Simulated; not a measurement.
# Cd3Au: a listed cell, distorted in several ways

How do energy, forces, pressure and gap of Cd3Au change under distortions along a subgroup's directions, distortions that keep the symmetry? Each case is one self-consistent run.

Program: an electronic-structure code. Level of theory: DFT PBEsol, scalar-relativistic, plane waves, PAW. These are calculated values, not measurements.

### Step 1. Starting point

Symmetry: Cmmm, No. 65, orthorhombic system. The conventional cell has a = 3.070 Å, b = 5.654 Å, c = 9.961 Å, α = 90.00°, β = 90.00°, γ = 90.00°. Around Cd (site symmetry mm2) lie 2 Au at 2.85 Å and 8 Cd at 3.00 to 3.22 Å. Cd (site symmetry mmm) is surrounded by 10 Cd at 3.00 to 3.22 Å. Around Au (site symmetry mmm) lie 4 Cd at 2.85 Å and 6 Au at 3.07 to 3.22 Å.

As a file:

```
Cd Au
1.0
     1.53496   -2.82708    0.00000
     1.53496    2.82708    0.00000
     0.00000    0.00000    9.96051
Cd Au
3 1
Direct
  0.50000 0.50000 0.75922
  0.00000 0.00000 0.50000
  0.50000 0.50000 0.24078
  0.00000 0.00000 0.00000
```

The structure comes from the Materials Project (structure only).

### Step 2. A distortion that keeps the symmetry

The change: strain xx, yy, zz, yz, xz, xy = -3.2, -3.5, -4.8, +0.0, +0.0, +0.0 %; atoms moved by 0.10 Å root mean square, at most 0.14 Å.

The input, input.yaml:

```yaml
crystal:
  lattice:
    - [1.4861377634, -2.7294872674, 0.0]
    - [1.4861377634, 2.7294872674, 0.0]
    - [0.0, 0.0, 9.4808089829]
  atoms:
    - { symbol: Cd, position: [0.5, 0.5, 0.7734132086] }
    - { symbol: Cd, position: [0.0, 0.0, 0.5] }
    - { symbol: Cd, position: [0.5, 0.5, 0.2265867914] }
    - { symbol: Au, position: [0.0, 0.0, 0.0] }
basis:
  ecutwfc: 420
kpoints:
  mp_grid: { grid: [16, 16, 4] }
hamiltonian:
  xc: pbesol
scf:
  occupations: { method: gaussian, width: 0.1 }
output:
  forces: true
  stress: true
  eigenvalues: true
```

On the command line:

```
dft run input.yaml --threads 1 --pin off --max-ram 1331MiB --backend cpu --events-out ev --progress --plain --runs-dir out
```

### Step 3. Strain and moves within a subgroup

The input, input.yaml:

```yaml
crystal:
  lattice:
    - [1.5795403836, -2.8978680331, 0.0]
    - [1.5795403836, 2.8978680331, 0.0]
    - [0.0, 0.0, 10.8274695293]
  atoms:
    - { symbol: Cd, position: [0.5, 0.5, 0.7584658484] }
    - { symbol: Cd, position: [0.0, 0.0, 0.4966124432] }
    - { symbol: Cd, position: [0.5, 0.5, 0.2456545232] }
    - { symbol: Au, position: [0.0, 0.0, -0.0007328148] }
basis:
  ecutwfc: 420
kpoints:
  mp_grid: { grid: [16, 16, 4] }
hamiltonian:
  xc: pbesol
scf:
  occupations: { method: gaussian, width: 0.1 }
output:
  forces: true
  stress: true
  eigenvalues: true
  populations: true
```

Before running it: what results should come out? Wanted: for each run, case; energy; pressure; largest force.

**Answer**, as computed:

```
step                                  case  energy (meV/atom)  pressure (GPa)  largest force (eV/Å)  gap on the mesh (eV)
   2  a distortion that keeps the symmetry               +0.0             7.8                  1.59                  0.00
   3    strain and moves within a subgroup             +116.0            -9.5                  0.50                  0.00
```

Energies are counted from step 2, with the smearing taken to zero. A gap of 0.00 means a metal on the mesh.

Among the distorted cells of the listed formula and level the largest force, 1.59 eV/Å, acts on Cd1 in step 2. The distorted cells of the listed formula and level are metallic on the mesh. These runs have no spin-orbit coupling; with Au it would split and shift bands.

Run times: of two timed runs behind this (PBEsol single point; inputs of 4 atoms), the shorter needed 62 s of wall time and the longer 2.7 min, on one thread (processor not recorded). The program was a development build.
